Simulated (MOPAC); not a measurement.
# C3H9B2N (SMILES BN(B)CC=C): PM3

What is the adiabatic ionisation energy of C3H9B2N at PM3? 

Program for the calculation: MOPAC 23.2.5.

5 further runs of the same task are left out: 2 that didn't finish, 3 set aside as unsound or not needed.

## (1) The system as given

C3H9B2N has 15 atoms, charge 0, and is taken as a singlet. SMILES: `BN(B)CC=C`. All atoms were displaced at random from a relaxed shape. The run starts from this shape.

Bond lengths: B1–N2 1.419 Å, N2–B3 1.444 Å, N2–C4 1.456 Å, C4–C5 1.488 Å, C5–C6 1.324 Å, B1–H7 1.200 Å, B1–H8 1.183 Å, B3–H9 1.190 Å, B3–H10 1.171 Å, C4–H11 1.115 Å, C4–H12 1.105 Å, C5–H13 1.083 Å, C6–H14 1.094 Å, C6–H15 1.080 Å. Some angles: B1–N2–B3 120.8°, B1–N2–C4 120.0°, B3–N2–C4 119.2°, N2–C4–C5 113.4°, C4–C5–C6 127.6°, N2–B1–H7 118.1°, N2–B1–H8 119.4°, N2–B3–H9 118.0°, N2–B3–H10 118.9°, N2–C4–H11 108.7°.

## (2) A geometry optimisation at PM3

The input, run.mop:

```
PM3 GNORM=0.02 PRECISE SINGLET BONDS CYCLES=300 DISP AUX(PRECISION=6) T=10M THREADS=1
C3H9B2N
BN(B)CC=C
B     -0.654698     1.119610     1.383993
N     -0.361430    -0.140296     0.801891
B      0.463243    -1.101306     1.494953
C     -0.871938    -0.466780    -0.521901
C      0.036072    -0.051587    -1.625476
C      1.215757     0.540618    -1.521506
H     -1.387187     1.861117     0.789473
H     -0.212393     1.383934     2.448634
H      0.919576    -0.788539     2.548042
H      0.676426    -2.134946     0.987978
H     -1.041497    -1.567307    -0.578702
H     -1.865153     0.000936    -0.647678
H     -0.331280    -0.308139    -2.611418
H      1.636463     0.808352    -0.547492
H      1.798424     0.788903    -2.396756
```

On the command line:

```sh
$ mopac run.mop
```

run.out:

```text
MOPAC v23.2.5
PM3 CALCULATION RESULTS
[...]
 *  GNORM      - EXIT WHEN GRADIENT NORM DROPS BELOW 0.020
[...]
           Empirical Formula: C3 H9 N B2  =    15 atoms
      MOLECULAR POINT GROUP   :   Cs
[...]
 CYCLE:     1 TIME:   0.008 TIME LEFT: 10.00M  GRAD.:    73.101 HEAT:  20.96999
[...]
 CYCLE:   117 TIME:   0.004 TIME LEFT:  9.99M  GRAD.:     0.019 HEAT:  15.33991
[...]
     SCF FIELD WAS ACHIEVED
[...]
                              SUM =         15.33991 KCAL/MOL = FINAL HEAT OF FORMATION
          TOTAL ENERGY            =       -847.57851 EV
          ELECTRONIC ENERGY       =      -3446.15242 EV
          CORE-CORE REPULSION     =       2598.57391 EV
          COSMO AREA              =        141.16 SQUARE ANGSTROMS
          COSMO VOLUME            =        134.60 CUBIC ANGSTROMS
          GRADIENT NORM           =          0.01898          =       0.00490 PER ATOM
          IONIZATION POTENTIAL    =         10.534688 EV
          HOMO LUMO ENERGIES (EV) =        -10.535 -0.117
          NO. OF FILLED LEVELS    =         16
          MOLECULAR WEIGHT        =         80.7308         POINT GROUP:  C1
[...]
                             CARTESIAN COORDINATES
   1    B       -0.335006912     1.142813878     1.271991167
   2    N       -0.282746798    -0.229784151     0.814788844
   3    B        0.198478000    -1.259257033     1.696698746
   4    C       -0.788863248    -0.568251917    -0.544025678
   5    C        0.112137134    -0.131142299    -1.653699099
   6    C        0.963616445     0.885635678    -1.590470939
   7    H       -0.875543584     1.963597940     0.693883752
   8    H        0.146972673     1.458709506     2.254308131
   9    H        0.628229663    -1.012236328     2.721706074
  10    H        0.176327774    -2.365411539     1.422727176
  11    H       -0.945476945    -1.666458738    -0.612418345
  12    H       -1.784308284    -0.100540957    -0.702870955
  13    H        0.006472122    -0.711816056    -2.578593691
[...]
              NET ATOMIC CHARGES AND DIPOLE CONTRIBUTIONS
  ATOM NO.   TYPE          CHARGE      No. of ELECS.   s-Pop       p-Pop
    1          B          -0.298646        3.2986     1.05411     2.24454
    2          N           0.412485        4.5875     1.23040     3.35712
    3          B          -0.309822        3.3098     1.04879     2.26103
    4          C          -0.122372        4.1224     1.17684     2.94553
    5          C          -0.151101        4.1511     1.19594     2.95516
    6          C          -0.152225        4.1522     1.18199     2.97024
    7          H           0.040047        0.9600     0.95995
    8          H           0.052546        0.9475     0.94745
    9          H           0.053125        0.9469     0.94688
   10          H           0.039463        0.9605     0.96054
   11          H           0.079289        0.9207     0.92071
   12          H           0.075886        0.9241     0.92411
[...]
 DIPOLE           X         Y         Z       TOTAL
 POINT-CHG.    -0.497    -0.265    -1.466     1.570
 HYBRID        -0.235    -0.077    -0.427     0.493
 SUM           -0.732    -0.343    -1.892     2.058
[...]
 * JOB ENDED NORMALLY *
[...]
```

Wall time 0.54 s (1 thread of Arm Neoverse N1, shared host).

Step by step:

| step | energy from the first frame kept (eV) | largest force (eV/Å) |
| --- | --- | --- |
| 0 | 0.0000 | 1.6460 |
| 5 | -0.1880 | 0.5689 |
| 10 | -0.2025 | 0.2279 |
| 15 | -0.2051 | 0.0530 |
| 20 | -0.2083 | 0.0752 |
| 25 | -0.2092 | 0.0150 |
| 30 | -0.2093 | 0.0044 |
| 35 | -0.2093 | 0.0021 |
| 40 | -0.2093 | 0.0019 |
| 45 | -0.2093 | 0.0012 |
| 50 | -0.2093 | 0.0007 |
| 55 | -0.2093 | 0.0010 |
| 60 | -0.2093 | 0.0014 |
| 65 | -0.2093 | 0.0021 |
| 70 | -0.2094 | 0.0076 |
| 75 | -0.2189 | 0.1444 |
| 80 | -0.2275 | 0.0568 |
| 85 | -0.2304 | 0.0345 |
| 90 | -0.2323 | 0.0489 |
| 95 | -0.2396 | 0.0740 |
| 100 | -0.2427 | 0.0355 |
| 105 | -0.2440 | 0.0289 |
| 110 | -0.2441 | 0.0057 |
| 115 | -0.2441 | 0.0006 |
| 116 | -0.2441 | 0.0004 |

After the run. Bond lengths: B1–N2 1.448 Å, N2–B3 1.438 Å, N2–C4 1.489 Å, C4–C5 1.495 Å, C5–C6 1.328 Å, B1–H7 1.140 Å, B1–H8 1.139 Å, B3–H9 1.139 Å, B3–H10 1.140 Å, C4–H11 1.111 Å, C4–H12 1.111 Å, C5–H13 1.097 Å, C6–H14 1.092 Å, C6–H15 1.086 Å. Some angles: B1–N2–B3 119.8°, B1–N2–C4 119.4°, B3–N2–C4 120.7°, N2–C4–C5 114.0°, C4–C5–C6 125.1°, N2–B1–H7 122.7°, N2–B1–H8 121.3°, N2–B3–H9 121.5°, N2–B3–H10 122.7°, N2–C4–H11 109.2°.

## (3) The doublet cation: a geometry optimisation at PM3

The input, mol.mop:

```
PM3 GNORM=0.05 CYCLES=300 UHF DOUBLET CHARGE=1 DISP THREADS=1 AUX(PRECISION=6)
C3H9B2N

B     -0.335007 +1     1.142814 +1     1.271991 +1
N     -0.282747 +1    -0.229784 +1     0.814789 +1
B      0.198478 +1    -1.259257 +1     1.696699 +1
C     -0.788863 +1    -0.568252 +1    -0.544026 +1
C      0.112137 +1    -0.131142 +1    -1.653699 +1
C      0.963616 +1     0.885636 +1    -1.590471 +1
H     -0.875544 +1     1.963598 +1     0.693884 +1
H      0.146973 +1     1.458710 +1     2.254308 +1
H      0.628230 +1    -1.012236 +1     2.721706 +1
H      0.176328 +1    -2.365412 +1     1.422727 +1
H     -0.945477 +1    -1.666459 +1    -0.612418 +1
H     -1.784308 +1    -0.100541 +1    -0.702871 +1
H      0.006472 +1    -0.711816 +1    -2.578594 +1
H      1.101937 +1     1.511128 +1    -0.705596 +1
H      1.586614 +1     1.176119 +1    -2.431175 +1
```

On the command line:

```sh
$ mopac mol.mop
```

mol.out, shortened:

```text
MOPAC v23.2.5
PM3 CALCULATION RESULTS
[...]
 *  GNORM      - EXIT WHEN GRADIENT NORM DROPS BELOW 0.050
[...]
           Empirical Formula: C3 H9 N B2  =    15 atoms
      MOLECULAR POINT GROUP   :   C1
[...]
 CYCLE:     1 TIME:   0.012 TIME LEFT:  2.00D  GRAD.:   205.599 HEAT:  250.7325
[...]
 CYCLE:    87 TIME:   0.004 TIME LEFT:  2.00D  GRAD.:     0.047 HEAT:  241.3115
[...]
     SCF FIELD WAS ACHIEVED
[...]
                              SUM =        241.31154 KCAL/MOL = FINAL HEAT OF FORMATION
          TOTAL ENERGY            =       -837.77945 EV
          ELECTRONIC ENERGY       =      -3418.60636 EV
          CORE-CORE REPULSION     =       2580.82691 EV
          COSMO AREA              =        141.93 SQUARE ANGSTROMS
          COSMO VOLUME            =        135.32 CUBIC ANGSTROMS
          GRADIENT NORM           =          0.04730          =       0.01221 PER ATOM
          IONIZATION POTENTIAL    =         15.938329 EV
          ALPHA SOMO LUMO (EV)    =        -15.938 -7.464
          BETA  SOMO LUMO (EV)    =        -15.951 -8.798
          NO. OF ALPHA ELECTRONS  =         16
          NO. OF BETA  ELECTRONS  =         15
          MOLECULAR WEIGHT        =         80.7308         POINT GROUP:  C1
[...]
                             CARTESIAN COORDINATES
[...]
              NET ATOMIC CHARGES AND DIPOLE CONTRIBUTIONS
  ATOM NO.   TYPE          CHARGE      No. of ELECS.   s-Pop       p-Pop
    1          B          -0.319754        3.3198     1.06002     2.25973
    2          N           0.374593        4.6254     1.23987     3.38554
    3          B          -0.273657        3.2737     1.07703     2.19662
    4          C          -0.206899        4.2069     1.19612     3.01078
    5          C           0.197831        3.8022     1.23787     2.56430
    6          C           0.106235        3.8938     1.22812     2.66564
    7          H           0.054181        0.9458     0.94582
    8          H           0.103592        0.8964     0.89641
    9          H           0.102802        0.8972     0.89720
   10          H           0.070778        0.9292     0.92922
   11          H           0.174782        0.8252     0.82522
   12          H           0.169283        0.8307     0.83072
[...]
                    (S**2)  =    0.760250
[...]
 * JOB ENDED NORMALLY *
[...]
```

It took 0.5 s on 1 thread of Arm Neoverse N1, shared host.

Step by step:

| step | energy from the first frame kept (eV) | largest force (eV/Å) |
| --- | --- | --- |
| 0 | 0.0000 | 6.6504 |
| 4 | -0.3042 | 0.5332 |
| 8 | -0.3197 | 0.3960 |
| 12 | -0.3312 | 0.3308 |
| 16 | -0.3466 | 0.2609 |
| 20 | -0.3679 | 0.1205 |
| 24 | -0.3839 | 0.1283 |
| 28 | -0.3967 | 0.0820 |
| 32 | -0.4031 | 0.0962 |
| 36 | -0.4057 | 0.0491 |
| 40 | -0.4070 | 0.0373 |
| 44 | -0.4075 | 0.0166 |
| 48 | -0.4079 | 0.0311 |
| 52 | -0.4080 | 0.0220 |
| 56 | -0.4083 | 0.0086 |
| 60 | -0.4085 | 0.0057 |
| 64 | -0.4085 | 0.0030 |
| 68 | -0.4085 | 0.0015 |
| 72 | -0.4085 | 0.0046 |
| 76 | -0.4085 | 0.0015 |
| 80 | -0.4085 | 0.0043 |
| 84 | -0.4085 | 0.0029 |
| 86 | -0.4085 | 0.0009 |

After the run. Bond lengths: B1–N2 1.441 Å, N2–B3 1.455 Å, N2–C4 1.491 Å, C4–C5 1.454 Å, C5–C6 1.399 Å, B1–H7 1.140 Å, B1–H8 1.143 Å, B3–H9 1.143 Å, B3–H10 1.142 Å, C4–H11 1.127 Å, C4–H12 1.128 Å, C5–H13 1.108 Å, C6–H14 1.098 Å, C6–H15 1.093 Å. Some angles: B1–N2–B3 122.5°, B1–N2–C4 118.8°, B3–N2–C4 118.2°, N2–C4–C5 117.7°, C4–C5–C6 125.5°, N2–B1–H7 123.9°, N2–B1–H8 120.9°, N2–B3–H9 120.5°, N2–B3–H10 123.2°, N2–C4–H11 110.2°.

## (4) Results

Level: PM3.

| quantity | value |
| --- | --- |
| run 1, PM3: total energy at the end | -31.14794 Eh |
| run 1, PM3: dipole moment | 2.06 D |
| run 1, PM3: HOMO energy | -10.54 eV |
| run 1, PM3: LUMO energy | -0.12 eV |
| run 1, PM3: HOMO–LUMO gap | 10.42 eV |
| run 1, PM3: heat of formation | 15.3 kcal/mol |
| doublet cation: total energy at the end | -30.78783 Eh |
| doublet cation: HOMO energy (over α and β) | -15.94 eV |
| doublet cation: LUMO energy (over α and β) | -8.80 eV |
| doublet cation: heat of formation | 241.3 kcal/mol |
| doublet cation: ⟨S²⟩ | 0.760 |
| adiabatic ionisation energy (to the doublet cation, no zero-point term) | 9.799 eV |

What this shows: The adiabatic ionisation energy (to the doublet cation, no zero-point term) is 9.80 eV (226 kcal/mol). The optimisation (run 1, PM3) took 116 steps and changed the energy by -0.244 eV. The optimisation (doublet cation) took 86 steps and changed the energy by -0.409 eV.
